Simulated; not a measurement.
# ScSi2: under pressure

Method: DFT PBE, scalar-relativistic, plane waves, PAW.

## Step 1: Starting point

Symmetry: P6/mmm, No. 191, hexagonal system. Conventional cell: a = 4.031 Å, b = 4.031 Å, c = 3.625 Å, α = 90.00°, β = 90.00°, γ = 120.00°. Sc (site symmetry 6/mmm) is surrounded by 12 Si at 2.95 Å. Around Si (site symmetry -6m2) lie 3 Si at 2.33 Å and 6 Sc at 2.95 Å.

Structure file:

```xyz
3
Lattice="4.0312 0.0000 0.0000 -2.0156 3.4911 0.0000 0.0000 0.0000 3.6248" Properties=species:S:1:pos:R:3 pbc="T T T"
Sc    0.0000    0.0000    0.0000
Si    0.0000    2.3274    1.8124
Si    2.0156    1.1637    1.8124
```

This cell was relaxed beforehand with the same method: volume 17.00 Å³/atom, gap on the mesh none (metal).

## Step 2: Relaxing at 8 GPa

What is minimised here is the enthalpy; the energy can go up as the cell is squeezed.

The input, input.yaml:

```yaml
crystal:
  lattice:
    - [4.0312164202, 0.0, 0.0]
    - [-2.0156082101, 3.4911358281, 0.0]
    - [0.0, 0.0, 3.6248011041]
  atoms:
    - { symbol: Sc, position: [0.0, 0.0, 0.0] }
    - { symbol: Si, position: [0.3333333333, 0.6666666667, 0.5] }
    - { symbol: Si, position: [0.6666666667, 0.3333333333, 0.5] }
basis:
  ecutwfc: 420
kpoints:
  mp_grid: { grid: [12, 12, 12] }
hamiltonian:
  xc: pbe
scf:
  occupations: { method: fermi_dirac, width: 0.15 }
output:
  forces: true
  stress: true
  eigenvalues: true
relax:
  adjacent_minimum: "off"
  f_tol: 0.001
  max_steps: 60
  cell: { stress_tol: 0.02, p_target: 8.0 }
```

**Question.** How long does this run take on 1 thread of an x86-64 CPU, shared host, and how much memory does it need?

About 15 s, with a peak of 0.43 GiB.
